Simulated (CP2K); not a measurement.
# PBE/DZVP-MOLOPT-SR-GTH (core potential) run of CH6FNSn (SMILES [CH3][SnH]([NH2])[F])

What is the energy change on altering one bond length of CH6FNSn at PBE/DZVP-MOLOPT-SR-GTH (core potential)? 

The results are computed with CP2K 2026.2.

## 1. The molecule

CH6FNSn: 10 atoms, total charge 0, spin state singlet. SMILES: `[CH3][SnH]([NH2])[F]`. Geometry: relaxed at PBE0-D4/def2-TZVP. This is one conformer, not always the lowest.

Bond lengths: C1–Sn2 2.121 Å, Sn2–N3 2.000 Å, Sn2–F4 1.931 Å, C1–H5 1.090 Å, C1–H6 1.090 Å, C1–H7 1.089 Å, Sn2–H8 1.704 Å, N3–H9 1.008 Å, N3–H10 1.008 Å. Some angles: C1–Sn2–N3 111.9°, C1–Sn2–F4 103.5°, N3–Sn2–F4 105.0°, C1–Sn2–H8 120.3°, N3–Sn2–H8 111.0°, F4–Sn2–H8 103.2°, Sn2–C1–H5 108.9°, Sn2–C1–H6 110.7°, Sn2–C1–H7 109.4°, Sn2–N3–H9 117.9°.

## 2. The energy at PBE/DZVP-MOLOPT-SR-GTH (core potential)

Input file job.inp:

```
&GLOBAL
   PROJECT job
   RUN_TYPE ENERGY
   PRINT_LEVEL MEDIUM
&END GLOBAL
&FORCE_EVAL
   METHOD QUICKSTEP
   &DFT
      BASIS_SET_FILE_NAME BASIS_MOLOPT
      POTENTIAL_FILE_NAME GTH_POTENTIALS
      ! Quickstep
      &QS
         METHOD GPW
         EPS_DEFAULT 1.0E-10
      &END QS
      ! plane-wave cutoff in Ry
      &MGRID
         CUTOFF 400
         REL_CUTOFF 50
         NGRIDS 4
      &END MGRID
      ! no periodic images
      &POISSON
         PERIODIC NONE
         POISSON_SOLVER MULTIPOLE
      &END POISSON
      &SCF
         SCF_GUESS ATOMIC
         EPS_SCF 1.0E-06
         MAX_SCF 50
         &OT
            MINIMIZER DIIS
            PRECONDITIONER FULL_ALL
         &END OT
         &OUTER_SCF
            EPS_SCF 1.0E-06
            MAX_SCF 5
         &END OUTER_SCF
      &END SCF
      &XC
         &XC_FUNCTIONAL PBE
         &END XC_FUNCTIONAL
      &END XC
      ! extra output
      &PRINT
         &MOMENTS
            PERIODIC F
            REFERENCE COM
            MAX_MOMENT 1
         &END MOMENTS
         &MO_CUBES
            NLUMO 1
            NHOMO -1
            WRITE_CUBE F
         &END MO_CUBES
         &HIRSHFELD OFF
         &END HIRSHFELD
      &END PRINT
   &END DFT
   &SUBSYS
      &CELL
         ABC 11.4 11 10.6
         PERIODIC NONE
      &END CELL
      &COORD
         C     -1.023300     1.186900     0.305600
         Sn    -0.012600    -0.424100    -0.632800
         N      1.522200    -1.085200     0.465800
         F     -1.308600    -1.855400    -0.593400
         H     -1.191500     0.935400     1.352900
         H     -0.432400     2.100700     0.242800
         H     -1.985300     1.342500    -0.181300
         H      0.413300    -0.329300    -2.280300
         H      1.719700    -0.610700     1.333200
         H      2.381600    -1.312000    -0.009700
      &END COORD
      &TOPOLOGY
         &CENTER_COORDINATES
         &END CENTER_COORDINATES
      &END TOPOLOGY
      &KIND C
         BASIS_SET DZVP-MOLOPT-SR-GTH-q4
         POTENTIAL GTH-PBE-q4
      &END KIND
      &KIND Sn
         BASIS_SET DZVP-MOLOPT-SR-GTH-q4
         POTENTIAL GTH-PBE-q4
      &END KIND
      &KIND N
         BASIS_SET DZVP-MOLOPT-SR-GTH-q5
         POTENTIAL GTH-PBE-q5
      &END KIND
      &KIND F
         BASIS_SET DZVP-MOLOPT-SR-GTH-q7
         POTENTIAL GTH-PBE-q7
      &END KIND
      &KIND H
         BASIS_SET DZVP-MOLOPT-SR-GTH-q1
         POTENTIAL GTH-PBE-q1
      &END KIND
   &END SUBSYS
&END FORCE_EVAL
```

Launch:

```
OMP_NUM_THREADS=1 cp2k.psmp job.inp > job.out
```

The log of the run:

```text
CP2K| version string:                                       CP2K version 2026.2
[...]
 GLOBAL| Method name                                                        CP2K
[...]
 GLOBAL| Run type                                                         ENERGY
[...]
 DFT| Spin restricted Kohn-Sham (RKS) calculation                            RKS
 DFT| Multiplicity                                                             1
[...]
 DFT| Charge                                                                   0
[...]
 FUNCTIONAL| PBE:
 QS| Method:                                                                 GPW
[...]
 QS| Density cutoff [a.u.]:                                                200.0
[...]
 QS| Relative density cutoff [a.u.]:                                        25.0
[...]
                             - Atoms:                                         10
[...]
                             - Spherical basis functions:                     82
[...]
 Number of electrons:                                                         26
[...]
     1 OT DIIS     0.15E+00    2.8     0.26427625       -43.0233090449 -4.30E+01
[...]
     4 OT DIIS     0.15E+00    3.1     0.00000007       -46.9129659225 -7.59E-11
  *** SCF run converged in     4 steps ***
[...]
  Overlap energy of the core charge distribution:               0.00000190647109
  Self energy of the core charge distribution:               -118.42126137164691
  Core Hamiltonian energy:                                     34.29534794535465
  Hartree energy:                                              49.36651415896003
  Exchange-correlation energy:                                -12.15356856159518
  Total energy:                                               -46.91296592245632
[...]
                     Mulliken Population Analysis
 #  Atom  Element  Kind  Atomic population                           Net charge
       1     C        1          4.425980                             -0.425980
       2     Sn       2          3.040088                              0.959912
       3     N        3          5.517506                             -0.517506
       4     F        4          7.547022                             -0.547022
       5     H        5          0.919184                              0.080816
       6     H        5          0.920708                              0.079292
       7     H        5          0.918188                              0.081812
       8     H        5          0.924845                              0.075155
       9     H        5          0.894152                              0.105848
      10     H        5          0.892326                              0.107674
 # Total charge                             26.000000                 -0.000000
[...]
  Dipole moment [Debye]
    X=  0.2042573E+01 Y=  0.3428111E+01 Z=  0.7528861E-01  Total=      3.9912045
[...]
 HOMO - LUMO gap [eV] :    5.537641
 ENERGY| Total FORCE_EVAL ( QS ) energy [hartree]            -46.912965922456316
[...]
```

Wall time 2.9 min (1 thread of Intel Xeon at 2.70GHz, shared host); peak memory 1 GiB.

## 3. The distorted shape at the same level

Input file calc.inp:

```
&FORCE_EVAL
 METHOD QUICKSTEP
 &DFT
  BASIS_SET_FILE_NAME BASIS_MOLOPT
  POTENTIAL_FILE_NAME GTH_POTENTIALS
  CHARGE 0
  MULTIPLICITY 1
  &QS
   METHOD GPW
   EPS_DEFAULT 1.0E-10
  &END QS
  &MGRID
   CUTOFF 400
   REL_CUTOFF 50
   NGRIDS 4
  &END MGRID
  &POISSON
   PERIODIC NONE
   POISSON_SOLVER MULTIPOLE
  &END POISSON
  &SCF
   SCF_GUESS ATOMIC
   EPS_SCF 1.0E-06
   MAX_SCF 40
   &OT ON
    MINIMIZER CG
    PRECONDITIONER FULL_ALL
   &END OT
   &OUTER_SCF
    EPS_SCF 1.0E-06
    MAX_SCF 8
   &END OUTER_SCF
  &END SCF
  &XC
   &XC_FUNCTIONAL PBE
   &END XC_FUNCTIONAL
  &END XC
  &PRINT
   &MOMENTS
    PERIODIC F
    REFERENCE COM
    MAX_MOMENT 1
   &END MOMENTS
   &MO_CUBES
    NLUMO 1
    NHOMO -1
    WRITE_CUBE F
   &END MO_CUBES
   &HIRSHFELD OFF
   &END HIRSHFELD
  &END PRINT
 &END DFT
 &SUBSYS
  &CELL
   ABC [angstrom] 11.4 11 12
   PERIODIC NONE
  &END CELL
  &COORD
   C      4.478550     6.564250     7.428282
   Sn     5.489250     4.953250     6.489882
   N      7.024050     4.292150     7.588482
   F      4.193250     3.521950     6.529282
   H      4.310350     6.312750     8.475582
   H      5.069450     7.478050     7.365482
   H      3.516550     6.719850     6.941382
   H      6.255861     5.123888     3.524418
   H      7.221550     4.766650     8.455882
   H      7.883450     4.065350     7.112982
  &END COORD
  &KIND C
   BASIS_SET DZVP-MOLOPT-SR-GTH-q4
   POTENTIAL GTH-PBE-q4
  &END KIND
  &KIND Sn
   BASIS_SET DZVP-MOLOPT-SR-GTH-q4
   POTENTIAL GTH-PBE-q4
  &END KIND
  &KIND N
   BASIS_SET DZVP-MOLOPT-SR-GTH-q5
   POTENTIAL GTH-PBE-q5
  &END KIND
  &KIND F
   BASIS_SET DZVP-MOLOPT-SR-GTH-q7
   POTENTIAL GTH-PBE-q7
  &END KIND
  &KIND H
   BASIS_SET DZVP-MOLOPT-SR-GTH-q1
   POTENTIAL GTH-PBE-q1
  &END KIND
 &END SUBSYS
&END FORCE_EVAL

&GLOBAL
 PROJECT calc
 RUN_TYPE ENERGY
 PRINT_LEVEL MEDIUM
&END GLOBAL
```

Launch:

```
OMP_NUM_THREADS=1 cp2k.psmp -i calc.inp > calc.out 2>&1
```

The log of the run, shortened:

```text
CP2K| version string:                                       CP2K version 2026.2
[...]
 GLOBAL| Method name                                                        CP2K
[...]
 GLOBAL| Run type                                                         ENERGY
[...]
 DFT| Spin restricted Kohn-Sham (RKS) calculation                            RKS
 DFT| Multiplicity                                                             1
[...]
 DFT| Charge                                                                   0
[...]
 FUNCTIONAL| PBE:
 QS| Method:                                                                 GPW
[...]
 QS| Density cutoff [a.u.]:                                                200.0
[...]
 QS| Relative density cutoff [a.u.]:                                        25.0
[...]
                             - Atoms:                                         10
[...]
                             - Spherical basis functions:                     82
[...]
 Number of electrons:                                                         26
[...]
     1 OT CG       0.15E+00    3.2     0.27178068       -43.1544667073 -4.32E+01
[...]
     1 OT CG       0.15E+00    7.6     0.00000087       -46.7889095903 -1.76E-10
  *** SCF run converged in     1 steps ***
[...]
  Overlap energy of the core charge distribution:               0.00000137020418
  Self energy of the core charge distribution:               -118.42126137164691
  Core Hamiltonian energy:                                     34.23271209613855
  Hartree energy:                                              49.46058480380594
  Exchange-correlation energy:                                -12.06094648875570
  Total energy:                                               -46.78890959025394
[...]
                     Mulliken Population Analysis
 #  Atom  Element  Kind  Atomic population                           Net charge
       1     C        1          4.415542                             -0.415542
       2     Sn       2          3.182630                              0.817370
       3     N        3          5.497609                             -0.497609
       4     F        4          7.525897                             -0.525897
[...]
  Dipole moment [Debye]
    X=  0.1928098E+01 Y=  0.3305560E+01 Z=  0.4575406E+00  Total=      3.8540408
[...]
 HOMO - LUMO gap [eV] :    2.164263
 ENERGY| Total FORCE_EVAL ( QS ) energy [hartree]            -46.788909590253937
[...]
```

It took 4 min on 1 thread of Intel Xeon at 2.70GHz, shared host; peak memory 1.2 GiB.

## 4. What came out

At PBE/DZVP-MOLOPT-SR-GTH (core potential):

| quantity | value |
| --- | --- |
| first shape: total energy | -46.91297 Eh |
| first shape: dipole moment | 3.99 D |
| first shape: HOMO energy | -6.03 eV |
| first shape: LUMO energy | -0.50 eV |
| first shape: HOMO–LUMO gap | 5.54 eV |
| distorted shape: total energy | -46.78891 Eh |
| distorted shape: dipole moment | 3.85 D |
| distorted shape: HOMO energy | -5.57 eV |
| distorted shape: LUMO energy | -3.40 eV |
| distorted shape: HOMO–LUMO gap | 2.16 eV |
| energy change with the Sn2–H8 bond stretched from 1.704 to 3.068 Å | 3.376 eV |

**Reading.** One bond (distorted shape) is far stretched, which a spin-restricted single reference describes badly; a broken-symmetry solution may lie lower. With the Sn2–H8 bond stretched from 1.704 to 3.068 Å the energy rises by 3.38 eV (326 kJ/mol). The first shape isn't relaxed at this level, so the change isn't measured from a minimum. A restricted reference can't describe the breaking bond well at this length.
